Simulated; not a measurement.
# MgH4Cl2O2: a short molecular-dynamics run

Aim: set MgH4Cl2O2 (a randomly packed cell, 9 atoms, not relaxed) in motion for 20 steps of 0.25 fs at constant energy, with velocities drawn for 2000 K, and see how temperature, energy and positions respond.

All numbers below are computed with an electronic-structure code (DFT PBE, plane waves, PAW, scalar-relativistic, no spin polarisation).

### Step 1. The system as given

The cell holds 9 atoms (Cl2H4MgO2): a = 3.986 Å, b = 5.027 Å, c = 5.938 Å, α = 91.62°, β = 89.55°, γ = 90.38°.

As a file:

```xyz
9
Lattice="3.9694 -0.3004 -0.2025 0.3526 5.0125 0.1397 0.3221 -0.3555 5.9186" Properties=species:S:1:pos:R:3 pbc="T T T"
Mg    1.5993    4.7494    0.1735
Cl    3.4637    1.2203    1.6362
Cl    3.2424    3.6510    2.9584
O     3.5623    0.4851    4.3104
O     3.7267    2.4306    5.2644
H     1.6543    2.1849    2.4636
H     0.5575    2.2091    3.6702
H     1.8408    1.4921    4.4143
H     1.4520    0.5185    2.4440
```

### Step 2. Dynamics

Contents of input.yaml:

```yaml
crystal:
  lattice:
    - [3.969428, -0.300351, -0.202513]
    - [0.352566, 5.012546, 0.139722]
    - [0.322074, -0.355521, 5.918576]
  atoms:
    - { symbol: Mg, position: [0.315566, 0.967644, 0.01727] }
    - { symbol: Cl, position: [0.820614, 0.313704, 0.297129] }
    - { symbol: Cl, position: [0.704256, 0.806373, 0.504903] }
    - { symbol: O, position: [0.818772, 0.199148, 0.751603] }
    - { symbol: O, position: [0.812489, 0.597651, 0.903162] }
    - { symbol: H, position: [0.339826, 0.485789, 0.41641] }
    - { symbol: H, position: [0.047682, 0.486851, 0.610251] }
    - { symbol: H, position: [0.36979, 0.372999, 0.749693] }
    - { symbol: H, position: [0.318159, 0.152305, 0.420234] }
kpoints:
  mp_grid: { grid: [4, 3, 3], shift: [0.5, 0.5, 0.5] }
magnetization:
  spin_polarized: false
scf:
  occupations: { method: cold, width: 0.15 }
  algorithm: density_mixing
hamiltonian:
  pseudopotentials: { kind: paw }
  xc: pbe
basis:
  ecutwfc: 420
  xc_grid: 1
md:
  timestep: 0.25
  n_steps: 20
  ensemble: nve
  temperature: 2000.0
  initial_velocities: maxwell_boltzmann
  seed: 573942
```

Command:

```console
> dft run input.yaml --threads 2 --pin off --max-ram 2560MiB --backend cpu --events-out ev --progress --plain --runs-dir out
```

The log of the run:

```text
Warning: md: disabling space-group detection — thermal motion breaks the input geometry's symmetry, so no spatial operation reduces the k-mesh or symmetrises the density; time reversal is kept, so that k and −k are solved as one point where they differ and the mesh holds both, and exact exchange and, on two spinor components, a DFT+U term hold to it where the run has them: on two components no moment then forms, and a state that bears one, which a typed moment (crystal.atoms[].spin; refused beside efield: under a hybrid functional) reaches, can lie lower, under hf by electronvolts; crystal.symmetry.detect: false (a key that needs symmetry detection or time reversal refuses this as the deck is read) with time_reversal: false beside it drops time reversal too
Warning: RAYON_NUM_THREADS=2 ignored (pool sized by the plan → 2); use --threads N
Engine: dft, aarch64-unknown-linux-gnu
Pseudopotentials: kind: paw
Pseudopotential: Mg, paw, valence charge 10, recommended cutoff 420 eV (normal), Mg.paw
Pseudopotential: Cl, paw, valence charge 7, recommended cutoff 420 eV (normal), Cl.paw
Pseudopotential: O, paw, valence charge 6, recommended cutoff 420 eV (normal), O.paw
Pseudopotential: H, paw, valence charge 1, recommended cutoff 420 eV (normal), H.paw
Functional definition: PBE
  parameter kappa = 0.804
  parameter beta = 0.06672455060314922
  exchange = pbe_x(kappa = kappa, mu = beta*pi^2/3)
  correlation = pbe_c(beta = beta)
Crystal: 9 atoms, lattice volume = 118.924 Å³
Basis set: ecut = 420 eV, 2335 PW (Γ)
Bands: 29, of which v1, the nominal top of the filled ones, is band 20 counted from 1 (19 counted from 0)
Symmetry: 1 space group operations
k-points: 18 of 36 (time reversal used)
Non-local potential: Mg, projectors of the file, l = 0: 3, l = 1: 2, l = 2: 1
Non-local potential: Cl, projectors of the file, l = 0: 2, l = 1: 2, l = 2: 2
Non-local potential: O, projectors of the file, l = 0: 2, l = 1: 2, l = 2: 1
Non-local potential: H, projectors of the file, l = 0: 2, l = 1: 1
PAW form: soft (Blöchl's): semilocal exchange-correlation on the pseudo side does not see the compensation charge
PAW one-centre angular grid: Mg, 110 points (default); XC on 64 Gauss nodes
PAW one-centre angular grid: Cl, 110 points (default); XC on 64 Gauss nodes
PAW one-centre angular grid: O, 110 points (default); XC on 64 Gauss nodes
PAW one-centre angular grid: H, 110 points (default); XC on 64 Gauss nodes
Initial density: superposition of atomic densities (neutral atoms: chi_scale 0, normalization atom), corrected by the library's trained network
Initial wavefunctions: pseudopotential atomic-orbital guess
Functional: x = pbe(κ = 0.804, μ = 0.2195149727645171), c = pbe(β = 0.06672455060314922)
SCF iter   1: F=—  HF=-5268.527236 eV  |F-HF|=—  |Δ(HF+E_count)|=         —  Δρ=1.07e-2  dr2=1.66e-1  ethr=1.77e-3  ⟨swp⟩=7.2  Hψ=2494  notcnv=0
preconditioner: auto → LDOS  [metal: Δε(μ)=0.086 eV  Ē_g=10.057 eV  σ=0.150 eV  W_gap=0.31  n_scr=24 (ndim 8)  ℏωp=19.3 eV  f_vac=0.011  D(μ)=5.01/eV (n_scr^D=42)  β→1.0]
SCF iter   2: F=—  HF=-5268.509094 eV  |F-HF|=—  |Δ(HF+E_count)|=   1.81e-2  S|Δr|=    0.00e0  Δρ=6.46e-3  dr2=2.03e-2  ethr=4.16e-4  ⟨swp⟩=1.0  Hψ=666  notcnv=0
SCF iter   3: F=—  HF=-5268.508603 eV  |F-HF|=—  |Δ(HF+E_count)|=   4.91e-4  S|Δr|=    0.00e0  Δρ=3.54e-3  dr2=2.02e-2  ethr=5.07e-5  ⟨swp⟩=2.6  Hψ=806  notcnv=0
SCF iter   4: F=—  HF=-5268.507349 eV  |F-HF|=—  |Δ(HF+E_count)|=   1.25e-3  S|Δr|=    0.00e0  Δρ=1.70e-3  dr2=4.24e-3  ethr=5.04e-5  ⟨swp⟩=1.0  Hψ=504  notcnv=0
SCF iter   5: F=—  HF=-5268.507129 eV  |F-HF|=—  |Δ(HF+E_count)|=   2.20e-4  S|Δr|=    0.00e0  Δρ=6.84e-4  dr2=8.05e-4  ethr=1.06e-5  ⟨swp⟩=1.0  Hψ=504  notcnv=0
SCF iter   6: F=—  HF=-5268.507106 eV  |F-HF|=—  |Δ(HF+E_count)|=   2.28e-5  S|Δr|=    0.00e0  Δρ=1.84e-4  dr2=4.42e-5  ethr=2.01e-6  ⟨swp⟩=1.0  Hψ=504  notcnv=0
SCF iter   7: F=—  HF=-5268.507101 eV  |F-HF|=—  |Δ(HF+E_count)|=   5.69e-6  S|Δr|=    0.00e0  Δρ=5.67e-5  dr2=5.51e-6  ethr=1.11e-7  ⟨swp⟩=1.0  Hψ=504  notcnv=0
SCF iter   8: F=—  HF=-5268.507105 eV  |F-HF|=—  |Δ(HF+E_count)|=   4.40e-6  S|Δr|=    0.00e0  Δρ=1.65e-5  dr2=4.08e-7  ethr=1.38e-8  ⟨swp⟩=1.0  Hψ=504  notcnv=0
SCF iter   9: F=—  HF=-5268.507105 eV  |F-HF|=—  |Δ(HF+E_count)|=   1.20e-8  S|Δr|=    0.00e0  Δρ=4.22e-6  dr2=2.40e-8  ethr=1.02e-9  ⟨swp⟩=1.9  Hψ=692  notcnv=0
SCF iter  10: F=-5268.507105 eV  HF=-5268.507105 eV  |F-HF|=1.86e-9  |Δ(HF+E_count)|=   2.40e-9  S|Δr|=    0.00e0  Δρ=1.64e-6  dr2=3.90e-9  ethr=2.25e-11  ⟨swp⟩=4.0  Hψ=1581  notcnv=0
SCF 1 converged in 10 iterations: F = -5268.507105 eV  dr2 = 3.90e-9
md step     0: t =     0.00 fs  T =  2000.0 K  F+E_penalty+E_count = -5268.50710499 eV  E_kin = 2.068160 eV  conserved = -5266.43894500 eV  (10 SCF iters)
Initial density: handed on by an earlier stage of this run
Initial wavefunctions: those handed on with the density
iter 1 solved again at ethr=2.55e-6 eV; its pass at ethr=3.10e-3 eV (dr2=1.02e-3 eV) is discarded
SCF iter   1: F=—  HF=-5268.497782 eV  |F-HF|=—  |Δ(HF+E_count)|=         —  Δρ=1.14e-3  dr2=1.18e-3  ethr=2.55e-6  ⟨swp⟩=2.0  Hψ=2578  notcnv=0
preconditioner: auto → LDOS  [metal: Δε(μ)=0.090 eV  Ē_g=10.037 eV  σ=0.150 eV  W_gap=0.35  n_scr=24 (ndim 8)  ℏωp=19.3 eV  f_vac=0.011  D(μ)=5.11/eV (n_scr^D=42)  β→1.0]
SCF iter   2: F=—  HF=-5268.497670 eV  |F-HF|=—  |Δ(HF+E_count)|=   1.12e-4  S|Δr|=    0.00e0  Δρ=5.32e-4  dr2=2.61e-4  ethr=2.55e-6  ⟨swp⟩=2.0  Hψ=865  notcnv=0
SCF iter   3: F=—  HF=-5268.497656 eV  |F-HF|=—  |Δ(HF+E_count)|=   1.47e-5  S|Δr|=    0.00e0  Δρ=2.52e-4  dr2=4.28e-5  ethr=6.53e-7  ⟨swp⟩=2.0  Hψ=810  notcnv=0
SCF iter   4: F=—  HF=-5268.497655 eV  |F-HF|=—  |Δ(HF+E_count)|=   3.99e-7  S|Δr|=    0.00e0  Δρ=9.45e-5  dr2=7.19e-6  ethr=1.07e-7  ⟨swp⟩=1.0  Hψ=522  notcnv=0
SCF iter   5: F=—  HF=-5268.497650 eV  |F-HF|=—  |Δ(HF+E_count)|=   4.89e-6  S|Δr|=    0.00e0  Δρ=3.71e-5  dr2=1.44e-6  ethr=1.80e-8  ⟨swp⟩=1.0  Hψ=522  notcnv=0
SCF iter   6: F=—  HF=-5268.497650 eV  |F-HF|=—  |Δ(HF+E_count)|=   2.34e-8  S|Δr|=    0.00e0  Δρ=1.79e-5  dr2=4.61e-7  ethr=3.61e-9  ⟨swp⟩=1.0  Hψ=522  notcnv=0
SCF iter   7: F=—  HF=-5268.497650 eV  |F-HF|=—  |Δ(HF+E_count)|=   2.76e-8  S|Δr|=    0.00e0  Δρ=4.32e-6  dr2=3.36e-8  ethr=1.15e-9  ⟨swp⟩=1.0  Hψ=522  notcnv=0
SCF iter   8: F=-5268.497650 eV  HF=-5268.497650 eV  |F-HF|=2.18e-9  |Δ(HF+E_count)|=  5.88e-10  S|Δr|=    0.00e0  Δρ=1.32e-6  dr2=2.83e-9  ethr=2.25e-11  ⟨swp⟩=4.0  Hψ=1525  notcnv=0
SCF 2 converged in 8 iterations: F = -5268.497650 eV  dr2 = 2.83e-9
md step     1: t =     0.25 fs  T =  1990.8 K  F+E_penalty+E_count = -5268.49765024 eV  E_kin = 2.058698 eV  conserved = -5266.43895246 eV  (8 SCF iters)
iter 1 solved again at ethr=2.58e-6 eV; its pass at ethr=3.10e-3 eV (dr2=1.03e-3 eV) is discarded
SCF iter   1: F=—  HF=-5268.493076 eV  |F-HF|=—  |Δ(HF+E_count)|=         —  Δρ=1.14e-3  dr2=1.16e-3  ethr=2.58e-6  ⟨swp⟩=2.0  Hψ=2573  notcnv=0
preconditioner: auto → LDOS  [metal: Δε(μ)=0.086 eV  Ē_g=10.038 eV  σ=0.150 eV  W_gap=0.34  n_scr=24 (ndim 8)  ℏωp=19.3 eV  f_vac=0.011  D(μ)=5.06/eV (n_scr^D=42)  β→1.0]
SCF iter   2: F=—  HF=-5268.492967 eV  |F-HF|=—  |Δ(HF+E_count)|=   1.09e-4  S|Δr|=    0.00e0  Δρ=5.44e-4  dr2=2.75e-4  ethr=2.58e-6  ⟨swp⟩=2.0  Hψ=865  notcnv=0
SCF iter   3: F=—  HF=-5268.492947 eV  |F-HF|=—  |Δ(HF+E_count)|=   2.06e-5  S|Δr|=    0.00e0  Δρ=2.47e-4  dr2=4.33e-5  ethr=6.87e-7  ⟨swp⟩=2.0  Hψ=804  notcnv=0
SCF iter   4: F=—  HF=-5268.492946 eV  |F-HF|=—  |Δ(HF+E_count)|=   9.46e-7  S|Δr|=    0.00e0  Δρ=8.81e-5  dr2=6.53e-6  ethr=1.08e-7  ⟨swp⟩=1.0  Hψ=522  notcnv=0
SCF iter   5: F=—  HF=-5268.492946 eV  |F-HF|=—  |Δ(HF+E_count)|=   1.38e-7  S|Δr|=    0.00e0  Δρ=3.47e-5  dr2=1.27e-6  ethr=1.63e-8  ⟨swp⟩=1.0  Hψ=522  notcnv=0
SCF iter   6: F=—  HF=-5268.492946 eV  |F-HF|=—  |Δ(HF+E_count)|=   1.30e-8  S|Δr|=    0.00e0  Δρ=1.69e-5  dr2=4.09e-7  ethr=3.19e-9  ⟨swp⟩=1.0  Hψ=522  notcnv=0
SCF iter   7: F=—  HF=-5268.492946 eV  |F-HF|=—  |Δ(HF+E_count)|=   2.35e-8  S|Δr|=    0.00e0  Δρ=4.14e-6  dr2=3.06e-8  ethr=1.02e-9  ⟨swp⟩=1.0  Hψ=522  notcnv=0
SCF iter   8: F=-5268.492946 eV  HF=-5268.492946 eV  |F-HF|=2.01e-9  |Δ(HF+E_count)|=  3.58e-10  S|Δr|=    0.00e0  Δρ=1.25e-6  dr2=2.58e-9  ethr=2.25e-11  ⟨swp⟩=4.0  Hψ=1488  notcnv=0
SCF 3 converged in 8 iterations: F = -5268.492946 eV  dr2 = 2.58e-9
md step     2: t =     0.50 fs  T =  1986.3 K  F+E_penalty+E_count = -5268.49294582 eV  E_kin = 2.053989 eV  conserved = -5266.43895702 eV  (8 SCF iters)
iter 1 solved again at ethr=2.86e-6 eV; its pass at ethr=3.10e-3 eV (dr2=1.14e-3 eV) is discarded
SCF iter   1: F=—  HF=-5268.493061 eV  |F-HF|=—  |Δ(HF+E_count)|=         —  Δρ=1.14e-3  dr2=1.14e-3  ethr=2.86e-6  ⟨swp⟩=1.0  Hψ=2086  notcnv=0
preconditioner: auto → LDOS  [metal: Δε(μ)=0.083 eV  Ē_g=10.040 eV  σ=0.150 eV  W_gap=0.33  n_scr=24 (ndim 8)  ℏωp=19.3 eV  f_vac=0.011  D(μ)=5.00/eV (n_scr^D=42)  β→1.0]
SCF iter   2: F=—  HF=-5268.492952 eV  |F-HF|=—  |Δ(HF+E_count)|=   1.10e-4  S|Δr|=    0.00e0  Δρ=5.56e-4  dr2=2.89e-4  ethr=2.86e-6  ⟨swp⟩=2.0  Hψ=865  notcnv=0
SCF iter   3: F=—  HF=-5268.492929 eV  |F-HF|=—  |Δ(HF+E_count)|=   2.29e-5  S|Δr|=    0.00e0  Δρ=2.43e-4  dr2=4.44e-5  ethr=7.22e-7  ⟨swp⟩=2.0  Hψ=797  notcnv=0
SCF iter   4: F=—  HF=-5268.492930 eV  |F-HF|=—  |Δ(HF+E_count)|=   8.42e-7  S|Δr|=    0.00e0  Δρ=8.33e-5  dr2=6.00e-6  ethr=1.11e-7  ⟨swp⟩=1.0  Hψ=522  notcnv=0
SCF iter   5: F=—  HF=-5268.492927 eV  |F-HF|=—  |Δ(HF+E_count)|=   2.94e-6  S|Δr|=    0.00e0  Δρ=3.26e-5  dr2=1.10e-6  ethr=1.50e-8  ⟨swp⟩=1.0  Hψ=522  notcnv=0
SCF iter   6: F=—  HF=-5268.492927 eV  |F-HF|=—  |Δ(HF+E_count)|=   5.86e-9  S|Δr|=    0.00e0  Δρ=1.58e-5  dr2=3.55e-7  ethr=2.75e-9  ⟨swp⟩=1.0  Hψ=522  notcnv=0
SCF iter   7: F=—  HF=-5268.492927 eV  |F-HF|=—  |Δ(HF+E_count)|=   1.94e-8  S|Δr|=    0.00e0  Δρ=3.95e-6  dr2=2.75e-8  ethr=8.88e-10  ⟨swp⟩=1.0  Hψ=522  notcnv=0
SCF iter   8: F=-5268.492927 eV  HF=-5268.492927 eV  |F-HF|=1.78e-9  |Δ(HF+E_count)|=  2.18e-10  S|Δr|=    0.00e0  Δρ=1.18e-6  dr2=2.29e-9  ethr=2.25e-11  ⟨swp⟩=3.9  Hψ=1427  notcnv=0
SCF 4 converged in 8 iterations: F = -5268.492927 eV  dr2 = 2.29e-9
md step     3: t =     0.75 fs  T =  1986.3 K  F+E_penalty+E_count = -5268.49292665 eV  E_kin = 2.053968 eV  conserved = -5266.43895887 eV  (8 SCF iters)
iter 1 solved again at ethr=2.83e-6 eV; its pass at ethr=3.10e-3 eV (dr2=1.13e-3 eV) is discarded
SCF iter   1: F=—  HF=-5268.497707 eV  |F-HF|=—  |Δ(HF+E_count)|=         —  Δρ=1.14e-3  dr2=1.14e-3  ethr=2.83e-6  ⟨swp⟩=1.0  Hψ=2077  notcnv=0
preconditioner: auto → LDOS  [metal: Δε(μ)=0.079 eV  Ē_g=10.043 eV  σ=0.150 eV  W_gap=0.32  n_scr=24 (ndim 8)  ℏωp=19.3 eV  f_vac=0.011  D(μ)=4.92/eV (n_scr^D=40)  β→1.0]
SCF iter   2: F=—  HF=-5268.497598 eV  |F-HF|=—  |Δ(HF+E_count)|=   1.09e-4  S|Δr|=    0.00e0  Δρ=5.67e-4  dr2=3.02e-4  ethr=2.83e-6  ⟨swp⟩=2.0  Hψ=865  notcnv=0
SCF iter   3: F=—  HF=-5268.497572 eV  |F-HF|=—  |Δ(HF+E_count)|=   2.56e-5  S|Δr|=    0.00e0  Δρ=2.39e-4  dr2=4.52e-5  ethr=7.55e-7  ⟨swp⟩=2.0  Hψ=793  notcnv=0
SCF iter   4: F=—  HF=-5268.497570 eV  |F-HF|=—  |Δ(HF+E_count)|=   1.92e-6  S|Δr|=    0.00e0  Δρ=7.89e-5  dr2=5.57e-6  ethr=1.13e-7  ⟨swp⟩=1.0  Hψ=522  notcnv=0
SCF iter   5: F=—  HF=-5268.497573 eV  |F-HF|=—  |Δ(HF+E_count)|=   2.24e-6  S|Δr|=    0.00e0  Δρ=3.09e-5  dr2=9.77e-7  ethr=1.39e-8  ⟨swp⟩=1.0  Hψ=522  notcnv=0
SCF iter   6: F=—  HF=-5268.497573 eV  |F-HF|=—  |Δ(HF+E_count)|=   1.51e-9  S|Δr|=    0.00e0  Δρ=1.49e-5  dr2=3.13e-7  ethr=2.44e-9  ⟨swp⟩=1.0  Hψ=522  notcnv=0
SCF iter   7: F=—  HF=-5268.497573 eV  |F-HF|=—  |Δ(HF+E_count)|=   1.62e-8  S|Δr|=    0.00e0  Δρ=3.75e-6  dr2=2.44e-8  ethr=7.82e-10  ⟨swp⟩=1.0  Hψ=522  notcnv=0
SCF iter   8: F=-5268.497573 eV  HF=-5268.497573 eV  |F-HF|=1.60e-9  |Δ(HF+E_count)|=  1.17e-10  S|Δr|=    0.00e0  Δρ=1.12e-6  dr2=2.05e-9  ethr=2.25e-11  ⟨swp⟩=3.7  Hψ=1390  notcnv=0
SCF 5 converged in 8 iterations: F = -5268.497573 eV  dr2 = 2.05e-9
md step     4: t =     1.00 fs  T =  1990.8 K  F+E_penalty+E_count = -5268.49757254 eV  E_kin = 2.058614 eV  conserved = -5266.43895825 eV  (8 SCF iters)
iter 1 solved again at ethr=9.79e-11 eV; its pass at ethr=3.10e-3 eV (dr2=3.91e-8 eV) is discarded
SCF iter   1: F=—  HF=-5268.506905 eV  |F-HF|=—  |Δ(HF+E_count)|=         —  Δρ=6.85e-6  dr2=3.93e-8  ethr=9.79e-11  ⟨swp⟩=1.0  Hψ=1479  notcnv=0  defer=17
preconditioner: auto → LDOS  [metal: Δε(μ)=0.076 eV  Ē_g=10.046 eV  σ=0.150 eV  W_gap=0.31  n_scr=24 (ndim 8)  ℏωp=19.3 eV  f_vac=0.011  D(μ)=4.86/eV (n_scr^D=40)  β→1.0]
SCF iter   2: F=-5268.506905 eV  HF=-5268.506905 eV  |F-HF|=2.50e-9  |Δ(HF+E_count)|=   1.08e-8  S|Δr|=    0.00e0  Δρ=1.65e-6  dr2=3.49e-9  ethr=2.25e-11  ⟨swp⟩=3.0  Hψ=1711  notcnv=0
SCF 6 converged in 2 iterations: F = -5268.506905 eV  dr2 = 3.49e-9
md step     5: t =     1.25 fs  T =  1999.8 K  F+E_penalty+E_count = -5268.50690476 eV  E_kin = 2.067949 eV  conserved = -5266.43895543 eV  (2 SCF iters)
SCF iter   1: F=—  HF=-5268.520983 eV  |F-HF|=—  |Δ(HF+E_count)|=         —  Δρ=7.19e-6  dr2=5.45e-8  ethr=9.83e-10  ⟨swp⟩=2.1  Hψ=924  notcnv=0  defer=18
preconditioner: auto → LDOS  [metal: Δε(μ)=0.073 eV  Ē_g=10.050 eV  σ=0.150 eV  W_gap=0.29  n_scr=24 (ndim 8)  ℏωp=19.3 eV  f_vac=0.011  D(μ)=4.76/eV (n_scr^D=40)  β→1.0]
```

(Continued in part 2 of 2.)

The run behind this (9 atoms in its input) took 42 s on 2 threads (processor not recorded). The program was a development build.
